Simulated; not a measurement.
C2HAlClFO, SMILES O[C]1=[C](Cl)[Al]1[F], a single point in a Gaussian basis

Program: the program's Python interface.

Run as a notebook:

```python
from dataclasses import dataclass

import dft as az
```

```python
@dataclass
class Settings:
    basis: str = "def2-SVPD"
```

```python
opts = Settings()
```

```python
GEOMETRY = """
O     1.80770   -0.41600    0.71630
C     0.49490   -0.07080    0.20830
C    -0.72880   -0.53280   -0.44600
Cl   -1.49310   -1.87200   -1.13330
Al   -0.73330    1.22710   -0.06410
F    -1.42490    2.91220    0.02260
H     2.13870   -1.31580    0.65040
"""

molecule = az.Crystal.molecule()
for line in GEOMETRY.strip().splitlines():
    symbol, *xyz = line.split()
    molecule = molecule.atom(symbol, [float(v) for v in xyz])
```

```python
job = (
    molecule.calculation()
    .basis(gaussian=opts.basis)
    .functional(az.LibraryFunctional("wB97X-V"))
    .accuracy("high")
    .scf(lower_state_search="off")
)
outcome = job.run(threads=1, backend="cpu")
report = outcome.report
```

    

```python
report["free_energy_ev"]
```

    -25956.78060036736

```python
for key in ("converged", "free_energy_ev", "reference_energy_ev", "n_frozen", "n_occupied", "n_virtual"):
    print(f"{key:22s} {report[key]}")
```

    converged              True
    free_energy_ev         -25956.78060036736
    reference_energy_ev    -25956.78060036736
    n_frozen               0
    n_occupied             [30, 30]
    n_virtual              [115, 115]

Caveats:
- These settings explore the input space; basis and method may be short of convergence.
- The geometry is a force-field or estimated start, not a minimum of this method, and the basis set is short of its limit.
- Hardware and time: 73 s on 1 thread of Arm Neoverse V1, on a shared host, peak memory 0.74 GiB.

(Lines on the test bed's own set-up are left out of the output.)
